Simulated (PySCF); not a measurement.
# C₂H₅GaO: core binding energies at several levels of theory, part 2 of 2

PySCF 2.14.0. Atoms count from 0.

## 7. Core-electron binding energies: HF, X2C

Job settings and geometry (Å):

```
{"job": {"kind": "xps", "xc": "HF"}, "charge": 0, "multiplicity": 1}
C     -1.398223    -0.341457     0.564172
C     -0.465008    -0.970308    -0.159803
O      0.840771    -0.677822    -0.216774
Ga     1.605503     0.957329    -0.236359
H     -1.157257     0.509395     1.208492
H     -2.433002    -0.685075     0.534287
H     -0.733084    -1.843120    -0.772192
H      3.144346     0.869159    -0.029254
H      0.653978     2.164818    -0.499088
```

Level: delta-SCF UKS HF, pcX-2 on the ionised atom, pcseg-1 elsewhere, spin-free X2C.

Standard output:

```text
ground state, core basis on atom 0 (C), 125 functions
  cycle   1  E = -2091.60465619  |g| = 5.30e-01
  cycle   2  E = -2091.65884960  |g| = 3.26e-01
  cycle   3  E = -2091.67903444  |g| = 6.66e-02
  cycle   4  E = -2091.68036341  |g| = 1.62e-02
  cycle   5  E = -2091.68044557  |g| = 4.54e-03
  cycle   6  E = -2091.68045269  |g| = 9.28e-04
  cycle   7  E = -2091.68045344  |g| = 3.23e-04
  E(ground) = -2091.68045344 Eh
hole in C 1s of atom 0
  cycle   1  E = -2080.47059976  |g| = 1.49e+00
  cycle   2  E = -2080.80971628  |g| = 8.30e-01
  cycle   3  E = -2081.03356633  |g| = 1.27e-01
  cycle   4  E = -2081.04064274  |g| = 4.89e-02
  cycle   5  E = -2081.04197830  |g| = 2.08e-02
  cycle   6  E = -2081.04280459  |g| = 1.23e-02
  cycle   7  E = -2081.04318280  |g| = 7.13e-03
  cycle   8  E = -2081.04338430  |g| = 4.29e-03
  cycle   9  E = -2081.04347693  |g| = 1.39e-03
  cycle  10  E = -2081.04348618  |g| = 5.39e-04
  cycle  11  E = -2081.04348703  |g| = 1.94e-04
  E(ion) = -2081.04348703 Eh   <S^2> = 0.8182   hole on atom = 1.000   binding energy = 289.447 eV
ground state, core basis on atom 1 (C), 125 functions
  cycle   1  E = -2091.68296056  |g| = 2.86e-02
  cycle   2  E = -2091.68305176  |g| = 6.23e-03
  cycle   3  E = -2091.68306032  |g| = 3.29e-03
  cycle   4  E = -2091.68306280  |g| = 4.66e-04
  E(ground) = -2091.68306280 Eh
hole in C 1s of atom 1
  cycle   1  E = -2080.39077191  |g| = 1.49e+00
  cycle   2  E = -2080.67475223  |g| = 9.15e-01
  cycle   3  E = -2080.94502879  |g| = 1.41e-01
  cycle   4  E = -2080.95500751  |g| = 3.99e-02
  cycle   5  E = -2080.95675672  |g| = 2.63e-02
  cycle   6  E = -2080.95899523  |g| = 2.23e-02
  cycle   7  E = -2080.96156047  |g| = 2.07e-02
  cycle   8  E = -2080.96357767  |g| = 1.87e-02
  cycle   9  E = -2080.96784426  |g| = 8.50e-03
  cycle  10  E = -2080.96767984  |g| = 6.36e-03
  cycle  11  E = -2080.96790056  |g| = 3.16e-03
  cycle  12  E = -2080.96793371  |g| = 1.12e-03
  cycle  13  E = -2080.96793948  |g| = 4.24e-04
  E(ion) = -2080.96793948 Eh   <S^2> = 1.1745   hole on atom = 1.000   binding energy = 291.573 eV
ground state, core basis on atom 2 (O), 125 functions
  cycle   1  E = -2091.71243780  |g| = 3.89e-02
  cycle   2  E = -2091.71258305  |g| = 1.15e-02
  cycle   3  E = -2091.71260197  |g| = 6.59e-03
  cycle   4  E = -2091.71260928  |g| = 7.24e-04
  cycle   5  E = -2091.71260953  |g| = 2.82e-04
  E(ground) = -2091.71260953 Eh
hole in O 1s of atom 2
  cycle   1  E = -2071.14621798  |g| = 2.21e+00
  cycle   2  E = -2071.65456580  |g| = 1.21e+00
  cycle   3  E = -2071.97757681  |g| = 1.11e-01
  cycle   4  E = -2071.98165287  |g| = 2.76e-02
  cycle   5  E = -2071.98211213  |g| = 1.35e-02
  cycle   6  E = -2071.98231766  |g| = 5.55e-03
  cycle   7  E = -2071.98235528  |g| = 2.04e-03
  cycle   8  E = -2071.98236398  |g| = 1.36e-03
  cycle   9  E = -2071.98237069  |g| = 1.27e-03
  cycle  10  E = -2071.98237736  |g| = 1.27e-03
  cycle  11  E = -2071.98238259  |g| = 1.27e-03
  cycle  12  E = -2071.98238814  |g| = 1.27e-03
  cycle  13  E = -2071.98242560  |g| = 1.26e-03
  cycle  14  E = -2071.98261250  |g| = 2.49e-03
  cycle  15  E = -2071.98218091  |g| = 1.28e-03
  cycle  16  E = -2071.98208592  |g| = 1.49e-03
  cycle  17  E = -2071.98256605  |g| = 1.41e-03
  cycle  18  E = -2071.98241849  |g| = 1.26e-03
  cycle  19  E = -2071.98241084  |g| = 1.83e-03
  cycle  20  E = -2071.98245501  |g| = 2.03e-03
  cycle  21  E = -2071.98259092  |g| = 2.35e-03
  cycle  22  E = -2071.98263380  |g| = 6.59e-04
  cycle  23  E = -2071.98263318  |g| = 4.89e-04
  E(ion) = -2071.98263318 Eh   <S^2> = 0.8313   hole on atom = 1.000   binding energy = 536.880 eV
```

Wall time 14 s (1 thread of Intel Xeon Platinum 8175M at 2.50GHz, shared host); peak memory 0.48 GiB.

The holes in one table. −ε is the ground-state orbital energy:

| hole | stands for | environment | ΔSCF (eV) | −ε (eV) | ⟨S²⟩ |
| --- | --- | --- | --- | --- | --- |
| C1s on C0 | C0 | β carbon of an enol-ether or enamine type C=C | 289.45 | 305.0 | 0.818 |
| C1s on C1 | C1 | alkene carbon bearing oxygen | 291.57 (doubtful) | 307.3 | 1.175 |
| O1s on O2 | O2 | oxygen bonded to C, Ga | 536.88 | 559.6 | 0.831 |

Doubtful: the ion did not converge, its hole moved, or its ⟨S²⟩ is well above 0.75. Rows just under that mark are hardly safer.

## 8. Core-electron binding energies: SCAN, X2C

The job, as its differences from that of step 7:

```diff
@@ -1,2 +1,2 @@
-{"job": {"kind": "xps", "xc": "HF"}, "charge": 0, "multiplicity": 1}
+{"job": {"kind": "xps", "basis": "pcX-1"}, "charge": 0, "multiplicity": 1}
 C     -1.398223    -0.341457     0.564172
```

With the program's defaults for keys left out, this is: delta-SCF UKS SCAN, pcX-1 on the ionised atom, pcseg-1 elsewhere, spin-free X2C.

Standard output:

```text
ground state, core basis on atom 0 (C), 104 functions
  cycle   1  E = -2094.00351873  |g| = 6.67e-01
  cycle   2  E = -2093.29901840  |g| = 1.81e+00
  cycle   3  E = -2094.08352255  |g| = 2.63e-01
  cycle   4  E = -2094.09361968  |g| = 1.73e-01
  cycle   5  E = -2094.10167155  |g| = 2.85e-02
  cycle   6  E = -2094.10188376  |g| = 1.04e-02
  cycle   7  E = -2094.10191445  |g| = 2.30e-03
  cycle   8  E = -2094.10191662  |g| = 3.33e-04
  E(ground) = -2094.36501742 Eh
hole in C 1s of atom 0
  cycle   1  E = -2082.88140827  |g| = 1.50e+00
  cycle   2  E = -2082.13028279  |g| = 1.86e+00
  cycle   3  E = -2083.28772083  |g| = 6.35e-01
  cycle   4  E = -2083.36636273  |g| = 4.68e-01
  cycle   5  E = -2083.45270744  |g| = 6.63e-02
  cycle   6  E = -2083.45415964  |g| = 2.53e-02
  cycle   7  E = -2083.45449763  |g| = 6.20e-03
  cycle   8  E = -2083.45452962  |g| = 2.30e-03
  cycle   9  E = -2083.45453567  |g| = 1.16e-03
  cycle  10  E = -2083.45453872  |g| = 2.55e-04
  E(ion) = -2083.71776671 Eh   <S^2> = 0.7770   hole on atom = 1.000   binding energy = 289.726 eV
ground state, core basis on atom 1 (C), 104 functions
  cycle   1  E = -2094.10158755  |g| = 5.31e-02
  cycle   2  E = -2094.09877092  |g| = 1.13e-01
  cycle   3  E = -2094.10220089  |g| = 1.63e-02
  cycle   4  E = -2094.10224906  |g| = 7.78e-03
  cycle   5  E = -2094.10225957  |g| = 8.23e-04
  cycle   6  E = -2094.10226264  |g| = 1.81e-04
  E(ground) = -2094.36496334 Eh
hole in C 1s of atom 1
  cycle   1  E = -2082.80761664  |g| = 1.50e+00
  cycle   2  E = -2081.63983073  |g| = 2.09e+00
  cycle   3  E = -2083.26082384  |g| = 4.81e-01
  cycle   4  E = -2083.26754192  |g| = 4.54e-01
  cycle   5  E = -2083.36550482  |g| = 1.28e-01
  cycle   6  E = -2083.37249544  |g| = 2.93e-02
  cycle   7  E = -2083.37305096  |g| = 1.36e-02
  cycle   8  E = -2083.37335025  |g| = 8.34e-03
  cycle   9  E = -2083.37357641  |g| = 5.23e-03
  cycle  10  E = -2083.37367975  |g| = 2.59e-03
  cycle  11  E = -2083.37369280  |g| = 7.97e-04
  cycle  12  E = -2083.37369560  |g| = 2.42e-04
  E(ion) = -2083.63600999 Eh   <S^2> = 0.8543   hole on atom = 1.000   binding energy = 291.950 eV
ground state, core basis on atom 2 (O), 104 functions
  cycle   1  E = -2094.10523986  |g| = 4.35e-02
  cycle   2  E = -2094.10374919  |g| = 8.50e-02
  cycle   3  E = -2094.10554832  |g| = 1.84e-02
  cycle   4  E = -2094.10560892  |g| = 7.96e-03
  cycle   5  E = -2094.10562130  |g| = 2.02e-03
  cycle   6  E = -2094.10562359  |g| = 2.85e-04
  E(ground) = -2094.36579030 Eh
hole in O 1s of atom 2
  cycle   1  E = -2073.49817458  |g| = 2.23e+00
  cycle   2  E = -2072.75336254  |g| = 2.33e+00
  cycle   3  E = -2074.13158145  |g| = 6.44e-01
  cycle   4  E = -2074.17340508  |g| = 5.24e-01
  cycle   5  E = -2074.33232110  |g| = 7.25e-02
  cycle   6  E = -2074.33425953  |g| = 2.31e-02
  cycle   7  E = -2074.33452470  |g| = 6.14e-03
  cycle   8  E = -2074.33455052  |g| = 1.72e-03
  cycle   9  E = -2074.33455740  |g| = 1.23e-03
  cycle  10  E = -2074.33456312  |g| = 1.05e-03
  cycle  11  E = -2074.33457463  |g| = 6.95e-04
  cycle  12  E = -2074.33458275  |g| = 3.45e-04
  E(ion) = -2074.59695024 Eh   <S^2> = 0.7663   hole on atom = 1.000   binding energy = 537.938 eV
```

It took 13 s on 1 thread of Intel Xeon Platinum 8175M at 2.50GHz, shared host; peak memory 0.48 GiB.

The holes in one table. −ε is the ground-state orbital energy:

| hole | stands for | environment | ΔSCF (eV) | −ε (eV) | ⟨S²⟩ |
| --- | --- | --- | --- | --- | --- |
| C1s on C0 | C0 | β carbon of an enol-ether or enamine type C=C | 289.73 | 272.9 | 0.777 |
| C1s on C1 | C1 | alkene carbon bearing oxygen | 291.95 (doubtful) | 275.0 | 0.854 |
| O1s on O2 | O2 | oxygen bonded to C, Ga | 537.94 | 516.7 | 0.766 |

Doubtful: the ion did not converge, its hole moved, or its ⟨S²⟩ is well above 0.75.

## 9. Core-electron binding energies: SCAN, X2C

The job, as its differences from that of step 8:

```diff
@@ -1,2 +1,2 @@
-{"job": {"kind": "xps", "basis": "pcX-1"}, "charge": 0, "multiplicity": 1}
+{"job": {"kind": "xps", "basis": "def2-TZVP"}, "charge": 0, "multiplicity": 1}
 C     -1.398223    -0.341457     0.564172
```

With the program's defaults for keys left out, this is: delta-SCF UKS SCAN, def2-TZVP on the ionised atom, pcseg-1 elsewhere, spin-free X2C.

Standard output:

```text
ground state, core basis on atom 0 (C), 111 functions
  cycle   1  E = -2094.01962452  |g| = 6.74e-01
  cycle   2  E = -2093.28790693  |g| = 1.84e+00
  cycle   3  E = -2094.10190354  |g| = 2.70e-01
  cycle   4  E = -2094.11284920  |g| = 1.73e-01
  cycle   5  E = -2094.12096714  |g| = 3.00e-02
  cycle   6  E = -2094.12120528  |g| = 1.14e-02
  cycle   7  E = -2094.12124454  |g| = 2.33e-03
  cycle   8  E = -2094.12124034  |g| = 3.37e-04
  E(ground) = -2094.38482567 Eh
hole in C 1s of atom 0
  cycle   1  E = -2082.89849137  |g| = 1.47e+00
  cycle   2  E = -2082.17348552  |g| = 1.72e+00
  cycle   3  E = -2083.25462958  |g| = 6.89e-01
  cycle   4  E = -2083.38864163  |g| = 4.16e-01
  cycle   5  E = -2083.45666141  |g| = 7.00e-02
  cycle   6  E = -2083.45846144  |g| = 2.47e-02
  cycle   7  E = -2083.45878584  |g| = 6.34e-03
  cycle   8  E = -2083.45882254  |g| = 2.76e-03
  cycle   9  E = -2083.45883302  |g| = 1.30e-03
  cycle  10  E = -2083.45883574  |g| = 3.22e-04
  E(ion) = -2083.72213517 Eh   <S^2> = 0.7771   hole on atom = 1.000   binding energy = 290.147 eV
ground state, core basis on atom 1 (C), 111 functions
  cycle   1  E = -2094.12278095  |g| = 2.97e-02
  cycle   2  E = -2094.12186421  |g| = 6.46e-02
  cycle   3  E = -2094.12300053  |g| = 9.57e-03
  cycle   4  E = -2094.12301612  |g| = 4.22e-03
  cycle   5  E = -2094.12301998  |g| = 1.11e-03
  cycle   6  E = -2094.12301902  |g| = 2.85e-04
  E(ground) = -2094.38612970 Eh
hole in C 1s of atom 1
  cycle   1  E = -2082.82894023  |g| = 1.47e+00
  cycle   2  E = -2081.68512253  |g| = 1.95e+00
  cycle   3  E = -2083.24864946  |g| = 5.14e-01
  cycle   4  E = -2083.29425871  |g| = 4.11e-01
  cycle   5  E = -2083.37132041  |g| = 1.45e-01
  cycle   6  E = -2083.38061436  |g| = 2.93e-02
  cycle   7  E = -2083.38120545  |g| = 1.42e-02
  cycle   8  E = -2083.38154450  |g| = 8.85e-03
  cycle   9  E = -2083.38180191  |g| = 5.88e-03
  cycle  10  E = -2083.38192876  |g| = 3.35e-03
  cycle  11  E = -2083.38194809  |g| = 9.53e-04
  cycle  12  E = -2083.38195035  |g| = 3.01e-04
  E(ion) = -2083.64431660 Eh   <S^2> = 0.8547   hole on atom = 1.000   binding energy = 292.300 eV
ground state, core basis on atom 2 (O), 111 functions
  cycle   1  E = -2094.14569774  |g| = 6.94e-02
  cycle   2  E = -2094.14006999  |g| = 1.76e-01
  cycle   3  E = -2094.14659035  |g| = 1.11e-02
  cycle   4  E = -2094.14661686  |g| = 3.53e-03
  cycle   5  E = -2094.14662297  |g| = 1.48e-03
  cycle   6  E = -2094.14661895  |g| = 2.90e-04
  E(ground) = -2094.40778090 Eh
hole in O 1s of atom 2
  cycle   1  E = -2073.53451302  |g| = 2.15e+00
  cycle   2  E = -2072.82335007  |g| = 2.11e+00
  cycle   3  E = -2074.10200639  |g| = 7.15e-01
  cycle   4  E = -2074.20987033  |g| = 4.98e-01
  cycle   5  E = -2074.35120990  |g| = 8.79e-02
  cycle   6  E = -2074.35424808  |g| = 2.24e-02
  cycle   7  E = -2074.35450706  |g| = 6.21e-03
  cycle   8  E = -2074.35453342  |g| = 1.65e-03
  cycle   9  E = -2074.35453910  |g| = 1.21e-03
  cycle  10  E = -2074.35454450  |g| = 1.02e-03
  cycle  11  E = -2074.35455528  |g| = 7.06e-04
  cycle  12  E = -2074.35456221  |g| = 3.71e-04
  E(ion) = -2074.61803543 Eh   <S^2> = 0.7658   hole on atom = 1.000   binding energy = 538.506 eV
```

It took 14 s on 1 thread of Intel Xeon Platinum 8175M at 2.50GHz, shared host; peak memory 0.48 GiB.

Binding energies by hole, beside the orbital energy of the ground state; the difference holds orbital relaxation and, for a density functional, its self-interaction error:

| hole | stands for | environment | ΔSCF (eV) | −ε (eV) | ⟨S²⟩ |
| --- | --- | --- | --- | --- | --- |
| C1s on C0 | C0 | β carbon of an enol-ether or enamine type C=C | 290.15 | 273.0 | 0.777 |
| C1s on C1 | C1 | alkene carbon bearing oxygen | 292.30 (doubtful) | 274.9 | 0.855 |
| O1s on O2 | O2 | oxygen bonded to C, Ga | 538.51 | 516.8 | 0.766 |

Doubtful: the ion did not converge, its hole moved, or its ⟨S²⟩ is well above 0.75.

## 10. Core holes by ΔSCF: SCAN, non-relativistic

The job, as its differences from that of step 9:

```diff
@@ -1,2 +1,2 @@
-{"job": {"kind": "xps", "basis": "def2-TZVP"}, "charge": 0, "multiplicity": 1}
+{"job": {"kind": "xps", "x2c": false}, "charge": 0, "multiplicity": 1}
 C     -1.398223    -0.341457     0.564172
```

Method: delta-SCF UKS SCAN, pcX-2 on the ionised atom, pcseg-1 elsewhere, non-relativistic.

Standard output:

```text
ground state, core basis on atom 0 (C), 125 functions
  cycle   1  E = -2078.79836303  |g| = 6.90e-01
  cycle   2  E = -2078.07032201  |g| = 1.84e+00
  cycle   3  E = -2078.88301283  |g| = 2.80e-01
  cycle   4  E = -2078.89462432  |g| = 1.79e-01
  cycle   5  E = -2078.90323231  |g| = 3.30e-02
  cycle   6  E = -2078.90350796  |g| = 1.18e-02
  cycle   7  E = -2078.90354680  |g| = 2.59e-03
  cycle   8  E = -2078.90354779  |g| = 6.70e-04
  cycle   9  E = -2078.90354636  |g| = 1.70e-04
  E(ground) = -2079.16658370 Eh
hole in C 1s of atom 0
  cycle   1  E = -2067.68283423  |g| = 1.50e+00
  cycle   2  E = -2066.90531511  |g| = 1.89e+00
  cycle   3  E = -2068.09829363  |g| = 6.27e-01
  cycle   4  E = -2068.16815860  |g| = 4.79e-01
  cycle   5  E = -2068.25853545  |g| = 6.65e-02
  cycle   6  E = -2068.25991501  |g| = 2.51e-02
  cycle   7  E = -2068.26022272  |g| = 8.85e-03
  cycle   8  E = -2068.26027242  |g| = 2.40e-03
  cycle   9  E = -2068.26028011  |g| = 1.29e-03
  cycle  10  E = -2068.26028217  |g| = 2.87e-04
  E(ion) = -2068.52342380 Eh   <S^2> = 0.7781   hole on atom = 1.000   binding energy = 289.615 eV
ground state, core basis on atom 1 (C), 125 functions
  cycle   1  E = -2078.90525892  |g| = 4.48e-02
  cycle   2  E = -2078.90462770  |g| = 5.40e-02
  cycle   3  E = -2078.90522034  |g| = 2.87e-02
  cycle   4  E = -2078.90540633  |g| = 1.20e-02
  cycle   5  E = -2078.90543731  |g| = 1.40e-03
  cycle   6  E = -2078.90543792  |g| = 3.60e-04
  E(ground) = -2079.16804968 Eh
hole in C 1s of atom 1
  cycle   1  E = -2067.61224840  |g| = 1.50e+00
  cycle   2  E = -2066.38555348  |g| = 2.13e+00
  cycle   3  E = -2068.08556100  |g| = 4.45e-01
  cycle   4  E = -2068.09259470  |g| = 4.20e-01
  cycle   5  E = -2068.17269429  |g| = 1.36e-01
  cycle   6  E = -2068.18085891  |g| = 2.49e-02
  cycle   7  E = -2068.18129542  |g| = 1.52e-02
  cycle   8  E = -2068.18159116  |g| = 8.83e-03
  cycle   9  E = -2068.18179820  |g| = 5.63e-03
  cycle  10  E = -2068.18191836  |g| = 3.15e-03
  cycle  11  E = -2068.18193755  |g| = 9.74e-04
  cycle  12  E = -2068.18194036  |g| = 3.41e-04
  E(ion) = -2068.44413759 Eh   <S^2> = 0.8576   hole on atom = 1.000   binding energy = 291.813 eV
ground state, core basis on atom 2 (O), 125 functions
  cycle   1  E = -2078.92974817  |g| = 7.76e-02
  cycle   2  E = -2078.92522762  |g| = 1.60e-01
  cycle   3  E = -2078.93039112  |g| = 2.34e-02
  cycle   4  E = -2078.93049332  |g| = 7.50e-03
  cycle   5  E = -2078.93050694  |g| = 2.43e-03
  cycle   6  E = -2078.93050595  |g| = 3.20e-04
  E(ground) = -2079.19123006 Eh
hole in O 1s of atom 2
  cycle   1  E = -2058.33417503  |g| = 2.23e+00
  cycle   2  E = -2057.58718819  |g| = 2.36e+00
  cycle   3  E = -2058.98460955  |g| = 6.31e-01
  cycle   4  E = -2059.01178783  |g| = 5.34e-01
  cycle   5  E = -2059.17653670  |g| = 7.21e-02
  cycle   6  E = -2059.17843533  |g| = 2.44e-02
  cycle   7  E = -2059.17873392  |g| = 5.87e-03
  cycle   8  E = -2059.17875514  |g| = 1.73e-03
  cycle   9  E = -2059.17876109  |g| = 1.14e-03
  cycle  10  E = -2059.17876862  |g| = 9.63e-04
  cycle  11  E = -2059.17877678  |g| = 6.64e-04
  cycle  12  E = -2059.17878308  |g| = 3.35e-04
  E(ion) = -2059.44103031 Eh   <S^2> = 0.7661   hole on atom = 1.000   binding energy = 537.430 eV
```

Wall time 15 s (1 thread of Intel Xeon Platinum 8175M at 2.50GHz, shared host); peak memory 0.48 GiB.

Binding energies by hole, beside the orbital energy of the ground state; the difference holds orbital relaxation and, for a density functional, its self-interaction error:

| hole | stands for | environment | ΔSCF (eV) | −ε (eV) | ⟨S²⟩ |
| --- | --- | --- | --- | --- | --- |
| C1s on C0 | C0 | β carbon of an enol-ether or enamine type C=C | 289.62 | 273.0 | 0.778 |
| C1s on C1 | C1 | alkene carbon bearing oxygen | 291.81 (doubtful) | 275.0 | 0.858 |
| O1s on O2 | O2 | oxygen bonded to C, Ga | 537.43 | 516.5 | 0.766 |

Doubtful: the ion did not converge, its hole moved, or its ⟨S²⟩ is well above 0.75.

## 11. Outcome

This closing draws on all 2 parts.

| quantity | value |
| --- | --- |
| point group | C1 |
| rotational constants (main isotopes) | 16.07, 2.50, 2.21 GHz |
| C1s binding energies, SCAN/pcX-2 (standing for 1 of 2 atoms) | C0 289.71 eV |
| O1s binding energies, SCAN/pcX-2 | O2 537.80 eV |
| C1s binding energies, B3LYP/pcX-2 | C1 292.01, C0 289.85 eV |
| O1s binding energies, B3LYP/pcX-2 | O2 537.55 eV |
| C1s binding energies, PBE0/pcX-2 | C1 291.43, C0 289.26 eV |
| O1s binding energies, PBE0/pcX-2 | O2 537.06 eV |
| C1s binding energies, PBE/pcX-2 | C1 291.00, C0 288.93 eV |
| O1s binding energies, PBE/pcX-2 | O2 536.88 eV |
| C1s binding energies, HF/pcX-2 (standing for 1 of 2 atoms) | C0 289.45 eV |
| O1s binding energies, HF/pcX-2 | O2 536.88 eV |
| C1s binding energies, SCAN/pcX-1 (standing for 1 of 2 atoms) | C0 289.73 eV |
| O1s binding energies, SCAN/pcX-1 | O2 537.94 eV |
| C1s binding energies, SCAN/def2-TZVP (standing for 1 of 2 atoms) | C0 290.15 eV |
| O1s binding energies, SCAN/def2-TZVP | O2 538.51 eV |
| C1s binding energies, SCAN/pcX-2, non-relativistic (standing for 1 of 2 atoms) | C0 289.62 eV |
| O1s binding energies, SCAN/pcX-2, non-relativistic | O2 537.43 eV |

In words: Single values in the summary come from the first sound run of each kind (SCAN/pcX-2), which need not be the best level. The start of the PBE0/def2-SVP relaxation was shaken at random by about 0.01 Å, so part of the energy gained, and of the first lengths quoted, undoes that. The optimisation took 11 steps and gained 0.265 eV; among the close pairs (by a distance rule), O2–Ga3 changed most, from 1.758 to 1.805 Å. No frequency check was run at this level, so the end point may be a saddle. At B3LYP/pcX-2: C1 (alkene carbon bearing oxygen) binds its C1s electron 2.16 eV more tightly than C0 (β carbon of an enol-ether or enamine type C=C). At PBE0/pcX-2: C1 (alkene carbon bearing oxygen) binds its C1s electron 2.17 eV more tightly than C0 (β carbon of an enol-ether or enamine type C=C). At PBE/pcX-2: C1 (alkene carbon bearing oxygen) binds its C1s electron 2.07 eV more tightly than C0 (β carbon of an enol-ether or enamine type C=C).
